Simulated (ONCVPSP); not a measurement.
**An ONCV potential for nickel, from input to tests**

Task: generate the file, and judge it by its errors in other configurations, its logarithmic derivatives, its ghosts and its cutoff.

Method: ONCVPSP 4.0.1.1 (patched build), PBE, scalar-relativistic.

**1. Settings**

The settings as typed:

| Property | Result |
| --- | --- |
| element | nickel (Ni, Z = 28) |
| type | optimised norm-conserving Vanderbilt (ONCV) |
| frozen core | [Ne] |
| valence charge | 18 |
| reference configuration | 3s2 3p6 3d8 4s2 |
| partial waves | 3s+4s: rc 1.45 bohr, ncon 5, nbas 8, qcut 8.2 1/bohr, 2 projectors; 3p: rc 0.90 bohr, ncon 4, nbas 7, qcut 19.1 1/bohr, 2 projectors, debl 3.7 Ha; 3d: rc 1.40 bohr, ncon 4, nbas 9, qcut 8.8 1/bohr, 2 projectors, debl 1.3 Ha |
| local potential | polynomial inside 0.60 bohr (lpopt 5, dvloc0 3 Ha) |
| core correction | Teter function, fcfact 5.75, rcfact 1.05 |

The outer shells as boxes (Hund's rule for the drawing; the calculation is spin-unpolarised):

```
[Ne] core
3s [↑↓]
3p [↑↓][↑↓][↑↓]
3d [↑↓][↑↓][↑↓][↑ ][↑ ]
4s [↑↓]
```

An earlier all-electron run gives the scale for the radii.

All-electron outer shells of the reference configuration (PBE, scalar-relativistic, ld1.x):

```json
{"shell": "2p", "level (eV)": "-844.68", "outermost node (bohr)": "–", "outermost maximum (bohr)": "0.16"}
{"shell": "3s", "level (eV)": "-111.06", "outermost node (bohr)": "0.30", "outermost maximum (bohr)": "0.64"}
{"shell": "3p", "level (eV)": "-71.39", "outermost node (bohr)": "0.27", "outermost maximum (bohr)": "0.65"}
{"shell": "3d", "level (eV)": "-8.87", "outermost node (bohr)": "–", "outermost maximum (bohr)": "0.63"}
{"shell": "4s", "level (eV)": "-5.64", "outermost node (bohr)": "0.92", "outermost maximum (bohr)": "2.24"}
{"shell": "4p", "level (eV)": "-1.22", "outermost node (bohr)": "1.00", "outermost maximum (bohr)": "3.17"}
```

**2. The generation run**

File Ni.dat:

```
# ATOM AND REFERENCE CONFIGURATION
# atsym  z   nc   nv     iexc    psfile
  Ni 28.00    3    4        4      upf
#
#   n    l    f
    1    0    2.00
    2    0    2.00
    2    1    6.00
    3    0    2.00
    3    1    6.00
    3    2    8.00
    4    0    2.00
#
# PSEUDOPOTENTIAL AND OPTIMIZATION
# lmax
    2
#
#   l,   rc,      ep,       ncon, nbas, qcut
    0    1.45    0.00    5    8    8.20
    1    0.90    0.00    4    7   19.10
    2    1.40    0.00    4    9    8.80
#
# LOCAL POTENTIAL
# lloc, lpopt,  rc(5),   dvloc0
    4    5    0.60    3.00
#
# VANDERBILT-KLEINMAN-BYLANDER PROJECTORs
# l, nproj, debl
    0    2    1.20
    1    2    3.70
    2    2    1.30
#
# MODEL CORE CHARGE
# icmod, fcfact, rcfact
    3    5.75    1.05
#
# LOG DERIVATIVE ANALYSIS
# epsh1, epsh2, depsh
   -6.00    5.00    0.04
#
# OUTPUT GRID
# rlmax, drl
    6.00    0.01
#
# TEST CONFIGURATIONS
# ncnf
    4
# nvcnf
#   n    l    f
    4
    3    0    2.00
    3    1    6.00
    3    2    8.00
    4    0    1.00
#
    4
    3    0    2.00
    3    1    6.00
    3    2    8.00
    4    0    0.00
#
    4
    3    0    2.00
    3    1    6.00
    3    2    7.00
    4    0    0.00
#
    4
    3    0    2.00
    3    1    6.00
    3    2    9.00
    4    0    0.00
#
```

The run is started by

```sh
$ oncvpsp.x < Ni.dat > Ni.out
```

What the program wrote to Ni.out (without the consistency checks and plot data):

```text
ONCVPSP  (Optimized Norm-Conservinng Vanderbilt PSeudopotential)
scalar-relativistic version 4.0.1.1, modified

#   n    l    f        energy (Ha)
    1    0    2.00    -3.0179302E+02
    2    0    2.00    -3.6081658E+01
    2    1    6.00    -3.1041524E+01
    3    0    2.00    -4.0813551E+00
    3    1    6.00    -2.6234603E+00
    3    2    8.00    -3.2611809E-01
    4    0    2.00    -2.0737762E-01

Reference configufation results
  iterations    31
  all-electron total energy (Ha)   -1.52053716D+03

Begin loop to  construct optimized pseudo wave functions
and semi-local pseudopoentials for all angular momenta

Calculating optimized projector #   1

 for l=   0

    Fraction of norm inside rc  0.981227
    Optimizing pswf for qcut=   8.19 a_B^-1,  ecut=  33.56 Ha
    Residual kinetic energy error=  4.36D-05 Ha

    Energy error per electron        Cutoff
         Ha          eV             Ha
         0.01000     0.27211       11.09
         0.00100     0.02721       22.76
         0.00010     0.00272       30.65
         0.00001     0.00027       72.17

Calculating optimized projector #   2

 for l=   0

    Fraction of norm inside rc  0.070351
    Optimizing pswf for qcut=   8.19 a_B^-1,  ecut=  33.56 Ha
    Residual kinetic energy error=  3.54D-05 Ha

    Energy error per electron        Cutoff
         Ha          eV             Ha
         0.01000     0.27211        8.31
         0.00100     0.02721       17.33
         0.00010     0.00272       29.74
         0.00001     0.00027       54.74

   Wellstate for l =  1  n =  5
     eigenvalue =   1.0765
     asymptotic potential =   1.5765
     half-point radius =  4.0744

Calculating optimized projector #   1

 for l=   1

    Fraction of norm inside rc  0.702896
    Optimizing pswf for qcut=  19.11 a_B^-1,  ecut= 182.62 Ha
    Residual kinetic energy error=  5.50D-08 Ha

    Energy error per electron        Cutoff
         Ha          eV             Ha
         0.01000     0.27211       63.68
         0.00100     0.02721       97.16
         0.00010     0.00272      122.44
         0.00001     0.00027      143.07

Calculating optimized projector #   2

 for l=   1

    Fraction of norm inside rc  0.028198
    Optimizing pswf for qcut=  19.11 a_B^-1,  ecut= 182.62 Ha
    Residual kinetic energy error=  2.68D-09 Ha

    Energy error per electron        Cutoff
         Ha          eV             Ha
         0.01000     0.27211       23.12
         0.00100     0.02721       61.92
         0.00010     0.00272       96.31
         0.00001     0.00027      121.21

   Wellstate for l =  2  n =  4
     eigenvalue =   0.9739
     asymptotic potential =   1.4739
     half-point radius =  2.9539

Calculating optimized projector #   1

 for l=   2

    Fraction of norm inside rc  0.802682
    Optimizing pswf for qcut=   8.79 a_B^-1,  ecut=  38.64 Ha
    Residual kinetic energy error=  1.61D-03 Ha

    Energy error per electron        Cutoff
         Ha          eV             Ha
         0.01000     0.27211       33.41
         0.00100     0.02721       47.53
         0.00010     0.00272      151.88
         0.00001     0.00027      199.60

Calculating optimized projector #   2

 for l=   2

    Fraction of norm inside rc  0.114484
    Optimizing pswf for qcut=   8.79 a_B^-1,  ecut=  38.64 Ha
    Residual kinetic energy error=  1.54D-03 Ha

    Energy error per electron        Cutoff
         Ha          eV             Ha
         0.01000     0.27211       32.93
         0.00100     0.02721       40.13
         0.00010     0.00272       89.01
         0.00001     0.00027      180.49

Construct Vanderbilt / Kleinmman-Bylander projectors

B matrix Hermiticity error, ll=   0
   1   2    4.1037E-04

  Orthonormal projector coefficients  2.1031E+01  2.5616E+00

B matrix Hermiticity error, ll=   1
   1   2   -4.0988E-04

  Orthonormal projector coefficients  1.6153E+01  1.6336E+00

B matrix Hermiticity error, ll=   2
   1   2    1.6200E-04

  Orthonormal projector coefficients -7.3649E+00 -6.2258E+00

Model core correction analysis
  based on d2Exc/dn_idn_j

d2excae - all-electron derivatives

   -4.366262D-02   -4.047965D-02   -2.932659D-02   -1.880464D-03
   -4.047985D-02   -3.883720D-02   -2.894607D-02   -2.235711D-03
   -2.932700D-02   -2.894630D-02   -2.657990D-02   -6.554948D-03
   -1.880311D-03   -2.235406D-03   -6.553522D-03   -3.205955D-02

d2excps - pseudofunction derivatives with no core correction

   -5.864972D-02   -4.240662D-02   -2.734477D-02   -3.074152D-03
   -4.240865D-02   -4.111526D-02   -2.966450D-02   -2.422057D-03
   -2.734492D-02   -2.966467D-02   -2.803167D-02   -6.227678D-03
   -3.075145D-03   -2.421772D-03   -6.226246D-03   -3.211227D-02

rms 2nd derivative error    3.963674E-03

rmatch, rhocmatch    0.3848   50.1949

Teter function model core charge with specified parameters

d2excps - pseudofunction derivatives with core correction

   -4.552029D-02   -4.116028D-02   -2.751322D-02   -2.216259D-03
   -4.116039D-02   -4.090222D-02   -2.972346D-02   -2.339938D-03
   -2.751341D-02   -2.972365D-02   -2.804668D-02   -6.237993D-03
   -2.216132D-03   -2.339649D-03   -6.236560D-03   -3.205616D-02

rms 2nd derivative error    1.090510E-03

Pseudoatom total energy -164.969631

Diagnostic tests using Vanderbilt-Kleinman-Bylander pseudopotentials
  1 or more projectors used as specified by nproj input data

   l    rcore       rmatch      e in        delta e   norm test  slope test

   0   1.4520967   1.4961855  -4.0813551   0.0000052   1.0002223   1.0001931
   0   1.4520967   1.4961855  -0.2073776   0.0000027   1.0000273   1.0000205

   1   0.9052219   0.9327064  -2.6234603  -0.0000385   1.0001970   1.0002522
   1   0.9052219   0.9327064   1.0765397   0.0000534   1.0005026   1.0005026

   2   1.4009017   1.4434361  -0.3261181  -0.0000057   1.0001229   1.0001308
   2   1.4009017   1.4434361   0.9738819   0.0000079   1.0002625   1.0002625

 Testing for bound ghosts
   n   l    E NL Schr. Eq   E Basis Diag.   E Cutoff

   1   0       -4.081350       -4.081344    125.68
   2   0       -0.207375       -0.131763    125.68

   2   1       -2.623499       -2.621922    271.27

   3   2       -0.326124       -0.323691    225.97

 Testing for highly-localized positive-energy ghosts
       l    <radius>/rc     E Basis Diag.   E Cutoff

       0        0.877190       10.280157    125.68  WARNING - GHOST(+)

Test configuration 0

   n   l     f        eae           eps        diff
   1   0  2.0000 -301.79302479
   2   0  2.0000  -36.08165790
   2   1  6.0000  -31.04152425
   3   0  2.0000   -4.08135507   -4.08134985    5.21D-06
   3   1  6.0000   -2.62346029   -2.62349876   -3.85D-05
   3   2  8.0000   -0.32611809   -0.32612375   -5.66D-06
   4   0  2.0000   -0.20737762   -0.20737489    2.73D-06

    Total energies and differences
      AE_ref= -1.52053716D+03  AE_tst= -1.52053716D+03  dif=  0.00D+00
      PS_ref= -1.64969631D+02  PS_tst= -1.64969631D+02  dif=  1.05D-12
      PSP excitation error= -1.05D-12

Test configuration 1

   n   l     f        eae           eps        diff
   1   0  2.0000 -302.12970706
   2   0  2.0000  -36.41105929
   2   1  6.0000  -31.37153017
   3   0  2.0000   -4.41610021   -4.41706693   -9.67D-04
   3   1  6.0000   -2.95872329   -2.95908071   -3.57D-04
   3   2  8.0000   -0.65871516   -0.65940527   -6.90D-04
   4   0  1.0000   -0.48450941   -0.48436238    1.47D-04

    Total energies and differences
      AE_ref= -1.52053716D+03  AE_tst= -1.52019455D+03  dif=  3.43D-01
      PS_ref= -1.64969631D+02  PS_tst= -1.64627051D+02  dif=  3.43D-01
      PSP excitation error=  3.09D-05

Test configuration 2

   n   l     f        eae           eps        diff
   1   0  2.0000 -302.52322818
   2   0  2.0000  -36.79354193
   2   1  6.0000  -31.75492161
   3   0  2.0000   -4.80484065   -4.80772840   -2.89D-03
   3   1  6.0000   -3.34774717   -3.34892134   -1.17D-03
   3   2  8.0000   -1.04241554   -1.04425478   -1.84D-03

    Total energies and differences
      AE_ref= -1.52053716D+03  AE_tst= -1.51955692D+03  dif=  9.80D-01
      PS_ref= -1.64969631D+02  PS_tst= -1.63989597D+02  dif=  9.80D-01
      PSP excitation error=  2.08D-04

Test configuration 3

   n   l     f        eae           eps        diff
   1   0  2.0000 -303.27509033
   2   0  2.0000  -37.56643301
   2   1  6.0000  -32.52586860
   3   0  2.0000   -5.53382286   -5.53511555   -1.29D-03
   3   1  6.0000   -4.06840434   -4.06819568    2.09D-04
   3   2  7.0000   -1.72953876   -1.72456252    4.98D-03

    Total energies and differences
      AE_ref= -1.52053716D+03  AE_tst= -1.51818005D+03  dif=  2.36D+00
      PS_ref= -1.64969631D+02  PS_tst= -1.62613331D+02  dif=  2.36D+00
      PSP excitation error=  8.14D-04

Test configuration 4

   n   l     f        eae           eps        diff
   1   0  2.0000 -301.91711306
   2   0  2.0000  -36.17463299
   2   1  6.0000  -31.13742588
   3   0  2.0000   -4.20150308   -4.20283776   -1.33D-03
   3   1  6.0000   -2.74970518   -2.74867405    1.03D-03
   3   2  9.0000   -0.47638635   -0.47766758   -1.28D-03

    Total energies and differences
      AE_ref= -1.52053716D+03  AE_tst= -1.52030496D+03  dif=  2.32D-01
      PS_ref= -1.64969631D+02  PS_tst= -1.64739568D+02  dif=  2.30D-01
      PSP excitation error=  2.14D-03
```

Run time: 5.4 s. Hardware: 1 thread of Neoverse-N1, shared host.

Partial waves on a coarse radial grid (AE all-electron, PS pseudo):

```
r (bohr)   3d AE   3d PS
   0.072  0.0442  0.0040
   0.145  0.2035  0.0313
   0.217  0.4100  0.0976
   0.290  0.6079  0.2111
   0.362  0.7640  0.3644
   0.435  0.8759  0.5478
   0.507  0.9438  0.7349
   0.580  0.9762  0.9053
   0.652  0.9809  1.0326
   0.725  0.9658  1.1075
   0.798  0.9374  1.1269
   0.870  0.9009  1.0979
   0.942  0.8597  1.0327
   1.015  0.8155  0.9435
   1.088  0.7705  0.8476
   1.160  0.7266  0.7618
   1.232  0.6839  0.6942
   1.305  0.6422  0.6434
   1.378  0.6024  0.6024
   1.450  0.5653  0.5652
   1.522  0.5302  0.5301
   1.595  0.4967  0.4967
   1.668  0.4653  0.4653
   1.740  0.4363  0.4363
   1.812  0.4092  0.4091
   1.885  0.3834  0.3834
```

Densities times 4π (e/bohr³); a dash where the program caps the true core:

```
r (bohr)  pseudo valence  true core  model core
   0.072           19.94          –       260.9
   0.217           29.46          –       112.8
   0.362           46.59      73.47       17.74
   0.507           55.36      6.244      0.5015
   0.652           47.61     0.4981    0.005223
   0.798           31.64    0.03813   2.737e-05
   0.942           17.61   0.003062   0.0001213
   1.088           8.683  0.0002405   2.851e-05
   1.232             4.4  1.987e-05           0
   1.378           2.488  1.639e-06           0
   1.522           1.536  1.572e-07           0
   1.668           1.004          0           0
   1.812          0.6986          0           0
```

**3. The configuration tests of the same run**

Energies count from the reference configuration 3s2 3p6 3d8 4s2; the error is all-electron less pseudo.

| valence configuration | charge | ΔE all-electron (eV) | error AE − PS (meV) |
| --- | --- | --- | --- |
| 3s2 3p6 3d8 4s1 | +1 | 9.323 | +0.8 |
| 3s2 3p6 3d8 4s0 | +2 | 26.674 | +5.7 |
| 3s2 3p6 3d7 4s0 | +3 | 64.140 | +22 |
| 3s2 3p6 3d9 4s0 | +1 | 6.319 | +58 |

**4. Logarithmic derivatives**

Taken from the files of the generation run. The phase is arctan(r·R′/R) of the radial function R, unwrapped, with energies in Ha. A pole is an energy at which the radial function vanishes at the test radius. The pseudo phase is shifted by a multiple of π to meet the all-electron one at the reference energy. Levels narrower than the energy grid can be missing from the poles. The last column is the largest difference on the grid between −0.5 and +0.5 Ha.

| channel | radius (bohr) | reference (Ha) | poles AE | poles PS | window around the reference with phases within 0.05 rad (Ha) | largest difference near zero (rad) |
| --- | --- | --- | --- | --- | --- | --- |
| s | 1.47 | -0.21 | -3.85 | -3.85 | the whole range | 0.000 |
| p | 0.92 | -2.62 | 1.29 | 1.29 | the whole range | 0.000 |
| d | 1.42 | -0.33 | 0.31 | 0.31 | the whole range | 0.000 |

Phases (rad) along the scan:

```
E (Ha)    s AE    s PS    p AE    p PS
 -5.96   1.237   1.237   0.442   0.442
 -5.40   1.167   1.167   0.169   0.169
 -4.84   0.971   0.971  -0.170  -0.170
 -4.28  -0.815  -0.815  -0.513  -0.513
 -3.72  -1.636  -1.636  -0.796  -0.796
 -3.16  -1.778  -1.778  -1.004  -1.004
 -2.60  -1.862  -1.862  -1.152  -1.152
 -2.04  -1.942  -1.942  -1.260  -1.260
 -1.48  -2.039  -2.039  -1.342  -1.342
 -0.92  -2.181  -2.181  -1.406  -1.406
 -0.36  -2.416  -2.416  -1.458  -1.458
  0.20  -2.833  -2.833  -1.502  -1.502
  0.76  -3.432  -3.433  -1.539  -1.539
  1.32  -3.923  -3.924  -1.573  -1.573
  1.88  -4.204  -4.205  -1.603  -1.603
  2.44  -4.364  -4.365  -1.631  -1.631
  3.00  -4.464  -4.466  -1.659  -1.659
  3.56  -4.533  -4.536  -1.686  -1.686
  4.12  -4.584  -4.588  -1.713  -1.713
  4.68  -4.624  -4.629  -1.742  -1.742
```

**5. Plane-wave cutoff and ghosts**

From the same output: the cutoffs (Ha) at which the residual kinetic energy of the hardest occupied pseudo-wave falls to 1 and 0.1 mHa per electron are 97 Ha and 152 Ha.

The program's own ghost test: no bound ghost flagged; GHOST(+) flagged for s at 279.7 eV.

Cutoff (Ha) at which the first wave of each channel reaches a given error (Ha per electron):

```
  error     s      p      d
1.0e-02  11.1   63.7   33.4
3.2e-03  13.6   82.2   36.8
1.0e-03  22.8   97.2   47.5
3.2e-04  27.1  110.4  109.1
1.0e-04  30.6  122.4  151.9
3.2e-05  40.8  133.3  164.4
1.0e-05  72.2  143.1  199.6
```

**6. Summary of results**

```
                                                quantity                         value
  cutoffs for 1 and 0.1 mHa per electron, occupied waves              97 Ha and 152 Ha
                                            bound ghosts                    none found
                                          GHOST(+) flags                   s at 280 eV
                            largest test error (AE − PS)  +58 meV, for 3s2 3p6 3d9 4s0
largest phase difference near zero energy, channels read                     0.000 rad
 rms error of d²Exc/dn², without and with the model core             3.96 and 1.09 mHa
```

In words: The worst unpolarised test, 3s2 3p6 3d9 4s0, is off by 58 meV on 6.3 eV; by total energies transferability rates as fair. The potential is very hard: the looser tolerance needs 97 Ha. At the looser tolerance the 3p wave is the slowest; 3d needs 48 Ha. No bound ghost shows below the valence levels. Near zero energy the phases of the channels with partial waves agree within 0.001 rad. The program also flags highly localised states, GHOST(+) (s).
